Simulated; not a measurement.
**TaMoN: a Ta atom hops into a vacancy**

Aim: the barrier for Ta14 to jump 3.04 Å into the empty Ta site beside it, in a 2×2×1 supercell of TaMoN with one Ta atom removed. The band relaxes its own ends first.

Method: DFT PBE, plane waves, PAW, scalar-relativistic, no spin polarisation.

### Step 1. The system as given

The cell holds 23 atoms (Mo8N8Ta7): a = 6.128 Å, b = 6.128 Å, c = 7.757 Å, α = 90.00°, β = 90.00°, γ = 90.00°.

The empty site lies at (6.12, 1.55, 2.59) Å, and Ta14 starts at (3.07, 1.56, 2.58) Å. All atoms were shaken by about 0.02 Å to break the symmetry.

Coordinates:

```xyz
23
Lattice="6.1282 0.0000 0.0000 0.0000 6.1282 0.0000 0.0000 0.0000 7.7572" Properties=species:S:1:pos:R:3 pbc="T T T"
Mo    0.0130    1.5171    6.9673
Mo    1.5273   -0.0408    0.7671
Ta    1.5267    0.0245    5.1414
N     0.0197    1.5186    4.8151
N     1.5306   -0.0087    2.9985
Mo   -0.0158    4.5802    6.9453
Mo    1.5175    3.0435    0.7925
Ta    0.0089    4.5890    2.6089
Ta    1.5148    3.0833    5.1538
N     0.0099    4.6135    4.8045
N     1.5056    3.0660    2.9899
Mo    3.0662    1.5302    6.9373
Mo    4.5677    0.0089    0.7788
Ta    3.0722    1.5608    2.5823
Ta    4.5955    0.0026    5.1667
N     3.0566    1.5179    4.7815
N     4.6128   -0.0175    2.9824
Mo    3.0449    4.5987    6.9578
Mo    4.6056    3.0757    0.7270
Ta    3.0849    4.5951    2.6039
Ta    4.6054    3.0610    5.1648
N     3.0469    4.5966    4.7960
N     4.6034    3.0309    2.9637
```

### Step 2. The band

crystal.atoms is the first end and neb.final_atoms the second, which differs in Ta14 alone.

File input.yaml:

```yaml
crystal:
  lattice:
    - [6.1281753, 0.0, 0.0]
    - [0.0, 6.1281753, 0.0]
    - [0.0, 0.0, 7.75718393]
  atoms:
    - { symbol: Mo, position: [0.00211458, 0.24756455, 0.89816874] }
    - { symbol: Mo, position: [0.24922832, -0.00665625, 0.09888473] }
    - { symbol: Ta, position: [0.24912812, 0.00399598, 0.66279718] }
    - { symbol: "N", position: [0.00321725, 0.24780337, 0.6207313] }
    - { symbol: "N", position: [0.24976374, -0.00142694, 0.38654649] }
    - { symbol: Mo, position: [-0.00258151, 0.74740561, 0.89533508] }
    - { symbol: Mo, position: [0.24762507, 0.49664361, 0.10216704] }
    - { symbol: Ta, position: [0.00145681, 0.74883174, 0.33631548] }
    - { symbol: Ta, position: [0.24718593, 0.50313852, 0.66439678] }
    - { symbol: "N", position: [0.00161524, 0.75283451, 0.61936039] }
    - { symbol: "N", position: [0.24568484, 0.50030876, 0.38543044] }
    - { symbol: Mo, position: [0.50034762, 0.2496954, 0.89430394] }
    - { symbol: Mo, position: [0.74535837, 0.00145425, 0.10039123] }
    - { symbol: Ta, position: [0.50131721, 0.25470019, 0.3328858] }
    - { symbol: Ta, position: [0.74990326, 0.00042012, 0.66605405] }
    - { symbol: "N", position: [0.49877789, 0.24769924, 0.61640048] }
    - { symbol: "N", position: [0.75271249, -0.00285738, 0.38447156] }
    - { symbol: Mo, position: [0.4968658, 0.75042262, 0.89695032] }
    - { symbol: Mo, position: [0.75154033, 0.50188866, 0.09371721] }
    - { symbol: Ta, position: [0.50340215, 0.74983592, 0.33567336] }
    - { symbol: Ta, position: [0.75151198, 0.49950065, 0.6658134] }
    - { symbol: "N", position: [0.49720344, 0.75008039, 0.6182678] }
    - { symbol: "N", position: [0.75118755, 0.49458334, 0.38206105] }
kpoints:
  mp_grid: { grid: [2, 2, 2] }
magnetization:
  spin_polarized: false
scf:
  occupations: { method: fermi_dirac, width: 0.1 }
hamiltonian:
  pseudopotentials: { kind: paw }
  xc: pbe
basis:
  ecutwfc: 420
neb:
  images: 3
  relax_end_points: true
  climbing: true
  f_tol: 0.05
  max_iterations: 40
  order_check: false
  final_atoms:
    - { symbol: Mo, position: [0.00211458, 0.24756455, 0.89816874] }
    - { symbol: Mo, position: [0.24922832, -0.00665625, 0.09888473] }
    - { symbol: Ta, position: [0.24912812, 0.00399598, 0.66279718] }
    - { symbol: "N", position: [0.00321725, 0.24780337, 0.6207313] }
    - { symbol: "N", position: [0.24976374, -0.00142694, 0.38654649] }
    - { symbol: Mo, position: [-0.00258151, 0.74740561, 0.89533508] }
    - { symbol: Mo, position: [0.24762507, 0.49664361, 0.10216704] }
    - { symbol: Ta, position: [0.00145681, 0.74883174, 0.33631548] }
    - { symbol: Ta, position: [0.24718593, 0.50313852, 0.66439678] }
    - { symbol: "N", position: [0.00161524, 0.75283451, 0.61936039] }
    - { symbol: "N", position: [0.24568484, 0.50030876, 0.38543044] }
    - { symbol: Mo, position: [0.50034762, 0.2496954, 0.89430394] }
    - { symbol: Mo, position: [0.74535837, 0.00145425, 0.10039123] }
    - { symbol: Ta, position: [0.99825527, 0.25259022, 0.33434922] }
    - { symbol: Ta, position: [0.74990326, 0.00042012, 0.66605405] }
    - { symbol: "N", position: [0.49877789, 0.24769924, 0.61640048] }
    - { symbol: "N", position: [0.75271249, -0.00285738, 0.38447156] }
    - { symbol: Mo, position: [0.4968658, 0.75042262, 0.89695032] }
    - { symbol: Mo, position: [0.75154033, 0.50188866, 0.09371721] }
    - { symbol: Ta, position: [0.50340215, 0.74983592, 0.33567336] }
    - { symbol: Ta, position: [0.75151198, 0.49950065, 0.6658134] }
    - { symbol: "N", position: [0.49720344, 0.75008039, 0.6182678] }
    - { symbol: "N", position: [0.75118755, 0.49458334, 0.38206105] }
```

Started as:

```
$ dft run input.yaml --threads 4 --pin off --max-ram 8192MiB --backend cpu --events-out ev --progress --plain --runs-dir out
```

The program printed (excerpt; [...] marks lines left out):

```text
Warning: neb: disabling space-group detection — the band's intermediate images generally break the endpoint symmetry, so no spatial operation reduces the k-mesh or symmetrises the density, except that a semilocal band can use its path's symmetry ahead of convergence; time reversal is [...]
Warning: RAYON_NUM_THREADS=4 ignored (pool sized by the plan → 4); use --threads N
[...]
Pseudopotentials: kind: paw
Pseudopotential: Mo, paw, valence charge 14, recommended cutoff 420 eV (normal), Mo.paw
Pseudopotential: Ta, paw, valence charge 13, recommended cutoff 420 eV (normal), Ta.paw
Pseudopotential: N, paw, valence charge 5, recommended cutoff 420 eV (normal), N.paw
Functional definition: PBE
[...]
parallel-image band execution: 3 concurrent image workers
NEB image 0
Crystal: 23 atoms, lattice volume = 291.317 Å³
Basis set: ecut = 420 eV, 5725 PW (Γ), exchange–correlation on 90×90×108 points (8 copies of the dense FFT grid, shifted against one another)
Bands: 146, of which v1, the nominal top of the filled ones, is band 122 counted from 1 (121 counted from 0)
Symmetry: 1 space group operations
k-points: 8
[...]
SCF iter   1: F=—  HF=-112260.486575 eV  |F-HF|=—  |Δ(HF+E_count)|=         —  Δρ=6.79e-3  dr2=1.81e-1  ethr=1.77e-3  ⟨swp⟩=7.1  Hψ=4688  notcnv=0  defer=2
[...]
NSCF: frozen V_eff on 8 k-points
NEB image 4
[...]
NSCF: frozen V_eff on 8 k-points
NEB end point (image 0): max|allowed force component| = 2.012e0 eV/Å (the criterion of neb.relax_end_points is 1.000e-2)
NEB end point (image 4): max|allowed force component| = 2.323e0 eV/Å (the criterion of neb.relax_end_points is 1.000e-2)
NEB image 0, for its relaxation
[...]
NEB image 0, for its relaxation
[...]
NEB image 0, for its relaxation
[...]
SCF iter   1: F=—  HF=-112261.983490 eV  |F-HF|=—  |Δ(HF+E_count)|=         —  Δρ=1.16e-2  dr2=6.85e-1  ethr=2.80e-4  ⟨swp⟩=1.9  Hψ=5230  notcnv=0  defer=2
```

### Step 3. More of the same log

Output, continued (excerpt; [...] marks lines left out):

```text
[...]
SCF iter   2: F=—  HF=-112261.923012 eV  |F-HF|=—  |Δ(HF+E_count)|=   6.05e-2  Δρ=6.37e-3  dr2=2.22e-1  ethr=2.80e-4  ⟨swp⟩=1.0  Hψ=1165  notcnv=0  defer=2
[...]
NEB image 0, for its relaxation
[...]
NEB image 0, for its relaxation
[...]
NEB image 0, for its relaxation
[...]
NEB image 0
[...]
NSCF: frozen V_eff on 8 k-points
NEB end point (image 0): relaxed in 44 SCF iterations, 1.434388 eV lower, largest move of an atom 0.122 Å; not tested for a saddle point
NEB image 4, for its relaxation
[...]
NEB image 4, for its relaxation
[...]
NEB image 4, for its relaxation
[...]
NEB image 4, for its relaxation
[...]
NEB image 4, for its relaxation
SCF iter   1: F=—  HF=-112261.903862 eV  |F-HF|=—  |Δ(HF+E_count)|=         —  Δρ=4.73e-4  dr2=1.06e-3  ethr=1.54e-5  ⟨swp⟩=8.5  Hψ=2873  notcnv=0  defer=2
```

### Step 4. More of the same log

Output, continued (excerpt; [...] marks lines left out):

```text
[...]
SCF iter   2: F=—  HF=-112261.903755 eV  |F-HF|=—  |Δ(HF+E_count)|=   1.07e-4  Δρ=2.66e-4  dr2=3.82e-4  ethr=4.34e-7  ⟨swp⟩=2.0  Hψ=1447  notcnv=0  defer=2
[...]
NEB image 4
[...]
NSCF: frozen V_eff on 8 k-points
NEB end point (image 4): relaxed in 39 SCF iterations, 1.407364 eV lower, largest move of an atom 0.125 Å; not tested for a saddle point
NEB image 1
[...]
NEB image 2
[...]
NEB image 3
[...]
SCF iter   9: F=-112257.484423 eV  HF=-112257.484423 eV  |F-HF|=2.36e-9  |Δ(HF+E_count)|=   3.36e-8  Δρ=1.68e-6  dr2=2.18e-8  ethr=4.12e-11  ⟨swp⟩=4.5  Hψ=3531  notcnv=0
[...]
NEB iter   1: max|band force component| = 2.169e1 eV/Å  barrier→ = 12.8365 eV  barrier← = 12.8365 eV  Δτ_max = 0.2000 Å  (57 SCF iters)
[...]
NEB iter   4: max|band force component| = 3.746e-1 eV/Å  barrier→ = 5.9303 eV  barrier← = 5.9303 eV  CI = image 2  Δτ_max = 0.0246 Å  (22 SCF iters)
[...]
    - { symbol: Mo, position: [0.7496971803459168, 0.0036049299742833153, 0.09363705166812959] }
    - { symbol: Ta, position: [0.7496971556050367, 0.2494267071308318, 0.3838666656096024] }
    - { symbol: Ta, position: [0.7496971929726121, -0.015925482822917357, 0.6747254966969551] }
    - { symbol: N, position: [0.5157769071176568, 0.2494265872925284, 0.6059579377362795] }
    - { symbol: N, position: [0.7496971736196644, -0.05932317904529567, 0.3795516916058791] }
    - { symbol: Mo, position: [0.4898609966125714, 0.7494267231972923, 0.9151429673262074] }
    - { symbol: Mo, position: [0.7496971217045617, 0.4952481360646633, 0.0936371697571644] }
    - { symbol: Ta, position: [0.4868017609475431, 0.7494264850563183, 0.3271314424734798] }
    - { symbol: Ta, position: [0.7496971713376256, 0.514778686815966, 0.6747255016146212] }
    - { symbol: N, position: [0.49414584559901337, 0.7494266843351319, 0.6317489719070544] }
    - { symbol: N, position: [0.7496971891254508, 0.5581765773437901, 0.3795521830770547] }
```

Run time: 2.8 min. Hardware: 4 threads of Intel Xeon 6975P-C (Granite Rapids), shared host; peak memory 1.9 GiB.

### Step 5. What the band shows

The 3 inner images lie between the fixed ends 0 and 4. Energy is taken from image 0, and the path length is the program's own coordinate along the band.

```
image  path (Å)  energy (eV)  Ta14 x y z (Å)  band force (eV/Å)
    0     0.000       0.0000  3.06 1.53 2.64                  -
    1     0.855       2.7477  3.80 1.53 2.79              0.012
   2*     1.710       5.8012  4.59 1.53 2.98              0.025
    3     2.566       2.7475  5.39 1.53 2.79              0.012
    4     3.421       0.0000  6.13 1.53 2.64                  -
```

The star marks the climbing image.

image, energy (eV) and a bar:
```
        0      0.000 
        1      2.748 ##############
        2      5.801 ##############################
        3      2.748 ##############
        4      0.000
```

How the highest energy settled:

```
iteration  highest image above image 0 (eV)  largest band force (eV/Å)
        1                           12.8365                     21.689
        2                            7.0099                      5.690
        3                            6.1261                      2.092
        4                            5.9303                      0.375
        5                            5.8956                      0.325
        6                            5.8697                      0.348
        7                            5.8582                      0.322
        8                            5.8347                      0.278
        9                            5.8112                      0.126
       10                            5.8039                      0.145
       11                            5.8046                      0.213
       12                            5.8015                      0.067
       13                            5.8012                      0.025
```

The band as a trajectory file:

```xyz
23
Lattice="6.128 0.000 0.000 0.000 6.128 0.000 0.000 0.000 7.757" Properties=species:S:1:pos:R:3 pbc="T T T" image=0 dE=0.0000
Mo   -0.001    1.529    7.061
Mo    1.515    0.012    0.745
Ta    1.509    0.018    5.079
N    -0.001    1.529    4.899
N     1.573   -0.046    2.896
Mo   -0.001    4.593    7.056
Mo    1.515    3.046    0.745
Ta   -0.001    4.593    2.637
Ta    1.509    3.039    5.079
N    -0.001    4.593    4.866
N     1.573    3.103    2.896
Mo    3.063    1.529    7.056
Mo    4.610    0.012    0.745
Ta    3.063    1.529    2.637
Ta    4.616    0.018    5.079
N     3.063    1.529    4.866
N     4.552   -0.046    2.896
Mo    3.063    4.593    7.056
Mo    4.610    3.046    0.745
Ta    3.063    4.593    2.555
Ta    4.616    3.039    5.079
N     3.063    4.593    4.859
N     4.552    3.103    2.896
23
Lattice="6.128 0.000 0.000 0.000 6.128 0.000 0.000 0.000 7.757" Properties=species:S:1:pos:R:3 pbc="T T T" image=1 dE=2.7477
Mo   -0.011    1.529    6.990
Mo    1.527    0.068    0.776
Ta    1.496    0.042    4.996
N    -0.075    1.529    4.800
N     1.562   -0.058    2.887
Mo    0.037    4.593    7.088
Mo    1.527    2.990    0.776
Ta    0.064    4.593    2.573
Ta    1.496    3.015    4.996
N     0.008    4.593    4.897
N     1.562    3.116    2.887
Mo    3.048    1.529    6.982
Mo    4.614    0.006    0.721
Ta    3.797    1.529    2.793
Ta    4.609   -0.054    5.185
N     3.115    1.529    4.802
N     4.623   -0.230    2.935
Mo    3.008    4.593    7.083
Mo    4.614    3.052    0.721
Ta    3.004    4.593    2.536
Ta    4.609    3.112    5.185
N     3.025    4.593    4.886
N     4.623    3.287    2.935
23
Lattice="6.128 0.000 0.000 0.000 6.128 0.000 0.000 0.000 7.757" Properties=species:S:1:pos:R:3 pbc="T T T" image=2 dE=5.8012
Mo    0.001    1.529    6.939
Mo    1.530    0.081    0.783
Ta    1.530    0.035    4.977
N    -0.100    1.529    4.701
N     1.530   -0.082    2.886
Mo    0.058    4.593    7.099
Mo    1.530    2.976    0.783
Ta    0.077    4.593    2.538
Ta    1.530    3.022    4.977
N     0.032    4.593    4.901
N     1.530    3.139    2.886
Mo    3.060    1.529    6.939
Mo    4.594    0.022    0.726
Ta    4.594    1.529    2.978
Ta    4.594   -0.098    5.234
N     3.161    1.529    4.701
N     4.594   -0.364    2.944
Mo    3.002    4.593    7.099
Mo    4.594    3.035    0.726
Ta    2.983    4.593    2.538
Ta    4.594    3.155    5.234
N     3.028    4.593    4.901
N     4.594    3.421    2.944
23
Lattice="6.128 0.000 0.000 0.000 6.128 0.000 0.000 0.000 7.757" Properties=species:S:1:pos:R:3 pbc="T T T" image=3 dE=2.7475
Mo    0.013    1.528    6.982
Mo    1.534    0.067    0.777
Ta    1.564    0.042    4.996
N    -0.055    1.528    4.803
N     1.499   -0.058    2.887
Mo    0.052    4.592    7.083
Mo    1.534    2.989    0.777
Ta    0.056    4.592    2.536
Ta    1.564    3.015    4.996
N     0.035    4.592    4.886
N     1.499    3.115    2.887
Mo    3.072    1.528    6.991
Mo    4.574    0.005    0.721
Ta    5.392    1.528    2.793
Ta    4.580   -0.055    5.185
N     3.136    1.528    4.801
N     4.565   -0.230    2.935
Mo    3.023    4.592    7.089
Mo    4.574    3.051    0.721
Ta    2.996    4.592    2.574
Ta    4.580    3.111    5.185
N     3.052    4.592    4.897
N     4.565    3.287    2.935
23
Lattice="6.128 0.000 0.000 0.000 6.128 0.000 0.000 0.000 7.757" Properties=species:S:1:pos:R:3 pbc="T T T" image=4 dE=0.0000
Mo   -0.002    1.528    7.057
Mo    1.545    0.011    0.745
Ta    1.552    0.018    5.079
N    -0.002    1.528    4.867
N     1.487   -0.046    2.896
Mo   -0.002    4.592    7.056
Mo    1.545    3.045    0.745
Ta   -0.002    4.592    2.556
Ta    1.552    3.038    5.079
N    -0.002    4.592    4.860
N     1.487    3.103    2.896
Mo    3.062    1.528    7.062
Mo    4.579    0.011    0.745
Ta    6.126    1.528    2.638
Ta    4.572    0.018    5.079
N     3.062    1.528    4.899
N     4.636   -0.046    2.896
Mo    3.062    4.592    7.057
Mo    4.579    3.045    0.745
Ta    3.062    4.592    2.638
Ta    4.572    3.038    5.080
N     3.062    4.592    4.867
N     4.636    3.103    2.896
```

### Step 6. Outcome

| quantity | value |
| --- | --- |
| relaxation of the ends | 1.434 eV lower, moves up to 0.12 Å; 1.407 eV lower, moves up to 0.12 Å |
| barrier forwards | 5.80 eV |
| barrier backwards | 5.80 eV |
| second end relative to first | 0.000 eV |
| highest image | 2 of 0 to 4, climbing |
| band iterations | 13 |

In words: The top lies 5.80 eV above the first end, or 224 kT at room temperature, which at an assumed attempt frequency of 10^13 s⁻¹ means a rate near 10^-84 s⁻¹. The ends differ by 1 meV at most. The input switches the test of curvatures off, so the top was not shown to be a first-order saddle. In 23 atoms the vacancy feels its images, and neither cell size nor mesh was tested. The k-mesh is coarse.
